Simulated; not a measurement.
# SnGeSe2: one candidate of a structure search, part 2 of 2

Aim: relax a trial structure of SnGeSe2 and see where it ends.

DFT PBE, scalar-relativistic, plane waves, PAW. Earlier steps stand in the parts before.

## (4) Final relaxation

The end of the coarse run is made exact in the group found at a tolerance of 0.06 Å and reduced to its primitive cell.

input.yaml reads:

```yaml
crystal:
  lattice:
    - [4.1825758014, 0.0, 0.0]
    - [0.0, 2.0903241977, 5.8711577089]
    - [0.0, -2.0903241977, 5.8711577089]
  atoms:
    - { symbol: Sn, position: [0.0, 0.3723218998, 0.3723218998] }
    - { symbol: Ge, position: [0.5, 0.6377790062, 0.6377790062] }
    - { symbol: Se, position: [0.0, 0.1381912441, 0.1381912441] }
    - { symbol: Se, position: [0.5, 0.8517078499, 0.8517078499] }
basis:
  ecutwfc: 420
kpoints:
  mp_grid: { grid: [8, 8, 8] }
hamiltonian:
  xc: pbe
scf:
  occupations: { method: gaussian, width: 0.02 }
output:
  forces: true
  stress: true
  eigenvalues: true
  write_density: true
  write_potential: true
  elf: true
  volumetric_format: npy
relax:
  adjacent_minimum: "off"
  f_tol: 0.01
  max_steps: 80
  cell: { stress_tol: 0.05 }
```

Command:

```console
$ dft run input.yaml --threads 1 --pin off --max-ram 2560MiB --backend cpu --events-out ev --progress --plain --runs-dir out
```

The log of the run, cut to the lines that bear on the results:

```text
Warning: RAYON_NUM_THREADS=1 ignored (pool sized by the plan → 1); use --threads N
[...]
Pseudopotentials: kind: paw
Pseudopotential: Sn, paw, valence charge 14, recommended cutoff 420 eV (normal), Sn.paw
Pseudopotential: Ge, paw, valence charge 14, recommended cutoff 420 eV (normal), Ge.paw
Pseudopotential: Se, paw, valence charge 16, recommended cutoff 420 eV (normal), Se.paw
Functional definition: PBE
[...]
Crystal: 4 atoms, lattice volume = 102.662 Å³
Basis set: ecut = 420 eV, 1985 PW (Γ), exchange–correlation on 60×90×90 points (8 copies of the dense FFT grid, shifted against one another)
Bands: 36, of which v1, the nominal top of the filled ones, is band 30 counted from 1 (29 counted from 0)
Symmetry: 4 space group operations
Space group: Amm2 (ITA 38), of the structure as read, at distance tolerance 4.7e-5 Å
k-points: 105 of 512 (time reversal used)
[...]
  atom   4  Se     0.00000000    -0.00000000     0.00086356
[...]
--- Stress (GPa, compression-positive) ---
        0.001819       0.000000      -0.000000
        0.000000       0.002887       0.000000
       -0.000000       0.000000      -0.004836
  P = ⅓ Tr σ = -0.0000 GPa (-0.000 kbar)
--- Band table (eV; the first three rows and the last of 105) ---
[...]
--- Relaxed structure (3 steps of the walk, 3 accepted, 1 SCFs on fresh bases) ---
  F+E_penalty+E_count = -21258.52851739 eV   max|allowed force component| = 8.636e-4 eV/Å   (the final SCF, on the basis selected at the relaxed cell)
  cell:  # Å, volume = 103.0829 Å³
    - [4.193348406627203, 0.0, 0.0]
    - [0.0, 2.090104691658696, 5.880683868404741]
    - [0.0, -2.090104691658696, 5.880683868404741]
  atoms:
    - { symbol: Sn, position: [0.0, 0.3725068075038342, 0.3725068075038342] }
    - { symbol: Ge, position: [0.5, 0.6385347341753633, 0.6385347341753633] }
    - { symbol: Se, position: [0.0, 0.1374002176020417, 0.1374002176020417] }
    - { symbol: Se, position: [0.5, 0.8515582407187607, 0.8515582407187607] }
```

Wall time 2.3 min (1 thread of Intel Xeon Platinum 8488C (Sapphire Rapids), shared host); peak memory 0.65 GiB.

Relaxation path:

```csv
step,E - E(step 1) (eV/cell),largest force component (eV/Å),pressure (GPa),volume (Å³)
1,0.0000,0.0677,0.18,102.66
2,-0.0007,0.0253,-0.10,103.22
3,-0.0008,0.0009,0.00,103.08
4,-0.0009,0.0009,0.00,103.08
```

Step 1 is the start. Step 4 repeats the geometry before it on a plane-wave basis chosen anew for that cell, so its energy need not be comparable with the rows above.

Lengths and angles in the start's conventional setting:

|  | before | after | change |
| --- | --- | --- | --- |
| a (Å) | 4.183 | 4.193 | +0.3 % |
| b (Å) | 4.181 | 4.180 | 0.0 % |
| c (Å) | 11.742 | 11.761 | +0.2 % |
| volume (Å³/atom) | 25.67 | 25.77 | +0.4 % |
| shortest distance (Å) | 2.512 | 2.505 | -0.3 % |
| space group (0.01 Å) | Amm2 | Amm2 | same |

Forces and stress were held to the start's 4 operations: a distortion of lower symmetry was not tested.

The maps below are laid out on this run's own conventional cell (a, b, c = 4.193, 4.180, 11.761 Å).

Density in a lattice plane of the grid's cell (edges 4.19 and 11.76 Å, at 0.000 of the third edge), which holds Sn and Ge and Se.

Ten even steps from '0' (0.03 e/Å³) to '9' (44.32 e/Å³):
```
00000000
20000000
81000001
00000000
00000000
00000000
20000000
20000000
00000000
00000000
00000000
00001000
00009000
00000000
00000000
00000000
00019100
00000000
00000000
00000000
```
Columns run along the first of these edges and rows up along the second, over one cell in 8 and 20 even steps from the bottom left corner. Atoms in the plane (fractional): Sn at (0.00, 0.63), Ge at (0.50, 0.36), Se at (0.00, 0.86), Se at (0.50, 0.15).

ELF in the same plane.

Ten even steps from ' ' (0.00) to '@' (0.81):
```
@@@@++      ++@@
**@@@@--  --@@@@
..##@@--  --@@##
@@@@##::  ::##@@
##**--      --**
----::      ::--
  ..--..  ..--..
  ::==::  ::==::
++++==..  ..==++
++==....--....==
    --######--  
  ..++==..==++..
  ..==::  ::==..
    --==--==--  
    --##@@##--  
  ::##@@%%@@##::
  --@@##..##@@--
  ::%%@@%%@@%%::
    --%%@@%%--  
--..    ..    ..
```
Columns run along the first of these edges and rows up along the second, over one cell in 8 and 20 even steps from the bottom left corner. Atoms in the plane (fractional): Sn at (0.00, 0.63), Ge at (0.50, 0.36), Se at (0.00, 0.86), Se at (0.50, 0.15).

Both are smooth fields of the valence electrons: close to the nuclei they are not physical.

The highest ELF values outside the cores: 0.83 in the shell around Se, 0.8 Å from Se; 0.72 beside Ge, off the lines to its neighbours, 1.2 Å from Ge; 0.54 beside Sn, off the lines to its neighbours, 1.3 Å from Sn.

## (5) A further run, with the input changed

input.yaml reads:

```yaml
crystal:
  lattice:
    - [4.1933484066, 0.0, 0.0]
    - [0.0, 2.0901046917, 5.8806838684]
    - [0.0, -2.0901046917, 5.8806838684]
  atoms:
    - { symbol: Sn, position: [0.0, 0.3725068075, 0.3725068075] }
    - { symbol: Ge, position: [0.5, 0.6385347342, 0.6385347342] }
    - { symbol: Se, position: [0.0, 0.1374002176, 0.1374002176] }
    - { symbol: Se, position: [0.5, 0.8515582407, 0.8515582407] }
basis:
  ecutwfc: 420
kpoints:
  mp_grid: { grid: [8, 8, 8] }
hamiltonian:
  xc: pbe
  hubbard: { sites: [{ species: Sn, l: p, u_eff: -5.0 }] }
scf:
  occupations: { method: gaussian, width: 0.02 }
  max_iter: 75
output:
  forces: true
  eigenvalues: true
  stress: true
```

Command:

```console
$ dft run input.yaml --threads 1 --pin off --max-ram 2560MiB --backend cpu --events-out ev --progress --plain --runs-dir out
```

The log of the run, cut to the lines that bear on the results:

```text
Warning: RAYON_NUM_THREADS=1 ignored (pool sized by the plan → 1); use --threads N
Sn: projections on atomic orbitals take those of the free atom [Kr] 4d10 5s2 5p2, of charge +0.00 (hamiltonian.pseudopotentials.projection_atoms); the dataset's partial waves leave at most 5.0e-6 of an orbital's norm unspanned inside its sphere
Ge: projections on atomic orbitals take those of the free atom [Ar] 3d10 4s2 4p2, of charge +0.00 (hamiltonian.pseudopotentials.projection_atoms); the dataset's partial waves leave at most 1.2e-6 of an orbital's norm unspanned inside its sphere
Se: projections on atomic orbitals take those of the free atom [Ar] 3d10 4s2 4p4, of charge +0.00 (hamiltonian.pseudopotentials.projection_atoms); the dataset's partial waves leave at most 2.3e-6 of an orbital's norm unspanned inside its sphere
[...]
[... 1 set-up line as earlier in the session ...]
[...]
k-points: 105 of 512 (time reversal used)
[...]
SCF iter   1: F=—  HF=-21262.254919 eV  |F-HF|=—  |Δ(HF+E_count)|=         —  Δρ=3.12e-2  dr2=1.53e0  ethr=2.56e-3  ⟨swp⟩=1.0  Hψ=19208  notcnv=0
[...]
SCF iter   9: F=-21261.778106 eV  HF=-21261.778106 eV  |F-HF|=2.12e-8  |Δ(HF+E_count)|=   1.47e-7  Δρ=4.95e-6  dr2=3.00e-8  ethr=1.67e-10  ⟨swp⟩=9.8  Hψ=17203  notcnv=0
[...]
SCF converged after 9 iterations
Free energy (F): -21261.778106 eV
[...]
E sigma→0 (E₀):  -21261.778106 eV
Fermi energy:    8.362817 eV
[...]
--- Forces (eV/Å), atoms counted from 1 ---
  atom   1  Sn    -0.00000000     0.00000000    -0.20974405
  atom   2  Ge     0.00000000    -0.00000000    -0.14763838
  atom   3  Se     0.00000000    -0.00000000     0.20592877
  atom   4  Se     0.00000000    -0.00000000     0.15155721
[...]
--- Stress (GPa, compression-positive) ---
       -1.108069       0.000000      -0.000000
        0.000000      -0.927119       0.000000
       -0.000000       0.000000      -0.568200
  P = ⅓ Tr σ = -0.8678 GPa (-8.678 kbar)
--- Band table (eV; the first three rows and the last of 105) ---
[...]
Occupation matrices written to <dir>
```

It took 41 s on 1 thread of Intel Xeon Platinum 8488C (Sapphire Rapids), shared host; peak memory 0.81 GiB.

## (6) A look at that input

The run converged and reported no error. That alone doesn't make the input a sound one.

In the input, hamiltonian.hubbard.sites is [{species: Sn, l: p, u_eff: -5.0}]. The Hubbard parameter is far from any physical value.

To undo it: delete hamiltonian.hubbard.sites.

| run | ending | energy change | pressure (GPa) | gap (eV) | force (eV/Å) | cycles | time |
| --- | --- | --- | --- | --- | --- | --- | --- |
| step 4 | converged | 0 | 0.0 | 0.44 | 0.00 | - | 2.3 min |
| altered | converged | -812.4 meV/atom (U changed: no physical gain or loss) | -0.9 | 0.24 | 0.21 | 9 | 41 s |

Changing the Hubbard U moves the energy by -812.4 meV/atom, and the pressure goes from 0.0 to -0.9 GPa, the gap on the mesh goes from 0.44 to 0.24 eV and the largest force goes from 0.00 to 0.21 eV/Å. The U term adds an energy of its own, so the shift says nothing about which run is better.

## (7) Second relaxation, mesh chosen anew

input.yaml reads:

```yaml
crystal:
  lattice:
    - [4.1933484066, 0.0, 0.0]
    - [0.0, 2.0901046917, 5.8806838684]
    - [0.0, -2.0901046917, 5.8806838684]
  atoms:
    - { symbol: Sn, position: [0.0, 0.3725068075, 0.3725068075] }
    - { symbol: Ge, position: [0.5, 0.6385347342, 0.6385347342] }
    - { symbol: Se, position: [0.0, 0.1374002176, 0.1374002176] }
    - { symbol: Se, position: [0.5, 0.8515582407, 0.8515582407] }
basis:
  ecutwfc: 420
kpoints:
  mp_grid: { grid: [8, 10, 10] }
hamiltonian:
  xc: pbe
scf:
  occupations: { method: gaussian, width: 0.02 }
output:
  forces: true
  stress: true
  eigenvalues: true
  write_density: true
  write_potential: true
  elf: true
  volumetric_format: npy
relax:
  adjacent_minimum: "off"
  f_tol: 0.01
  max_steps: 80
  cell: { stress_tol: 0.05 }
```

Command:

```console
$ dft run input.yaml --threads 1 --pin off --max-ram 2560MiB --backend cpu --events-out ev --progress --plain --runs-dir out
```

The log of the run, cut to the lines that bear on the results:

```text
Warning: RAYON_NUM_THREADS=1 ignored (pool sized by the plan → 1); use --threads N
[...]
[... 5 set-up lines as earlier in the session ...]
[...]
Crystal: 4 atoms, lattice volume = 103.083 Å³
Basis set: ecut = 420 eV, 1987 PW (Γ), exchange–correlation on 60×90×90 points (8 copies of the dense FFT grid, shifted against one another)
Bands: 36, of which v1, the nominal top of the filled ones, is band 30 counted from 1 (29 counted from 0)
[... 2 set-up lines as earlier in the session ...]
k-points: 155 of 800 (time reversal used)
[...]
  atom   3  Se    -0.00000000    -0.00000000     0.00047801
  atom   4  Se     0.00000000    -0.00000000     0.00309630
[...]
--- Stress (GPa, compression-positive) ---
       -0.008576       0.000000      -0.000000
        0.000000      -0.016531       0.000000
       -0.000000       0.000000       0.001578
  P = ⅓ Tr σ = -0.0078 GPa (-0.078 kbar)
--- Band table (eV; the first three rows and the last of 155) ---
[...]
--- Relaxed structure (1 steps of the walk, 1 accepted, 1 SCFs on fresh bases) ---
  F+E_penalty+E_count = -21258.52940087 eV   max|allowed force component| = 3.133e-3 eV/Å   (the final SCF, on the basis selected at the relaxed cell)
  cell:  # Å, volume = 103.0829 Å³
    - [4.1933484066, 0.0, 0.0]
    - [0.0, 2.0901046917, 5.8806838684]
    - [0.0, -2.0901046917, 5.8806838684]
  atoms:
    - { symbol: Sn, position: [0.0, 0.37250680750000004, 0.37250680750000004] }
    - { symbol: Ge, position: [0.5, 0.6385347342, 0.6385347342] }
    - { symbol: Se, position: [0.0, 0.1374002176, 0.1374002176] }
    - { symbol: Se, position: [0.5, 0.8515582407000001, 0.8515582407000001] }
```

It took 88 s on 1 thread of Intel Xeon Platinum 8488C (Sapphire Rapids), shared host; peak memory 0.76 GiB.

Relaxation path:

```
step  E - E(step 1) (eV/cell)  largest force component (eV/Å)  pressure (GPa)  volume (Å³)
   1                   0.0000                          0.0032           -0.01       103.08
   2                   0.0000                          0.0031           -0.01       103.08
```

Step 1 is the start. Step 2 repeats the geometry before it on a plane-wave basis chosen anew for that cell, so its energy need not be comparable with the rows above.

Lengths and angles in the start's conventional setting:

|  | before | after | change |
| --- | --- | --- | --- |
| a (Å) | 4.193 | 4.193 | 0.0 % |
| b (Å) | 4.180 | 4.180 | 0.0 % |
| c (Å) | 11.761 | 11.761 | 0.0 % |
| volume (Å³/atom) | 25.77 | 25.77 | 0.0 % |
| shortest distance (Å) | 2.505 | 2.505 | 0.0 % |
| space group (0.01 Å) | Amm2 | Amm2 | same |

Forces and stress were held to the start's 4 operations: a distortion of lower symmetry was not tested.

The maps below are laid out on this run's own conventional cell (a, b, c = 4.193, 4.180, 11.761 Å).

Density in a lattice plane of the grid's cell (edges 4.19 and 11.76 Å, at 0.000 of the third edge), which holds Sn and Ge and Se.

Ten even steps from '0' (0.03 e/Å³) to '9' (44.32 e/Å³):
```
00000000
20000000
81000001
00000000
00000000
00000000
20000000
20000000
00000000
00000000
00000000
00001000
00009000
00000000
00000000
00000000
00019100
00000000
00000000
00000000
```
Columns run along the first of these edges and rows up along the second, over one cell in 8 and 20 even steps from the bottom left corner. Atoms in the plane (fractional): Sn at (0.00, 0.63), Ge at (0.50, 0.36), Se at (0.00, 0.86), Se at (0.50, 0.15).

ELF in the same plane.

Values, 12 rows by 6 columns:
```
0.77 0.80 0.39 0.04 0.39 0.80
0.32 0.75 0.49 0.05 0.49 0.75
0.63 0.45 0.09 0.02 0.09 0.45
0.05 0.31 0.18 0.06 0.18 0.31
0.10 0.37 0.26 0.05 0.26 0.37
0.48 0.24 0.10 0.26 0.10 0.24
0.04 0.19 0.53 0.40 0.53 0.19
0.06 0.19 0.34 0.03 0.34 0.19
0.02 0.12 0.54 0.73 0.54 0.12
0.06 0.51 0.75 0.17 0.75 0.51
0.04 0.29 0.78 0.81 0.78 0.29
0.29 0.10 0.04 0.12 0.04 0.10
```
Columns run along the first of these edges and rows up along the second, over one cell in 6 and 12 even steps from the bottom left corner. Atoms in the plane (fractional): Sn at (0.00, 0.63), Ge at (0.50, 0.36), Se at (0.00, 0.86), Se at (0.50, 0.15).

Both are smooth fields of the valence electrons: close to the nuclei they are not physical.

Maxima of ELF outside the ion cores: 0.83 in the shell around Se, 0.8 Å from Se; 0.72 beside Ge, off the lines to its neighbours, 1.2 Å from Ge; 0.54 beside Sn, off the lines to its neighbours, 1.3 Å from Sn.

## (8) Outcome

The summary covers parts 1 to 2. Changes of volume or cell count from the first structure of part 1.

| quantity | value |
| --- | --- |
| symmetry at the end (tolerance 0.02 Å) | space group Amm2 (No. 38) |
| conventional cell | a = 4.193 Å, b = 4.180 Å, c = 11.761 Å, α = 90.00°, β = 90.00°, γ = 90.00° |
| volume | 25.77 Å³/atom |
| energy over the elements, grey Sn | -0.29 eV/atom |
| gap on the mesh | 0.41 eV |

What this shows: The space group Amm2 (No. 38) is kept, and the volume per atom shrinks by 0.8 % from the first guess. It lies below the elements, which doesn't yet make it stable: competing phases were not computed in this session. No finished test with a distortion of lower symmetry is shown, so the end may be a saddle point.
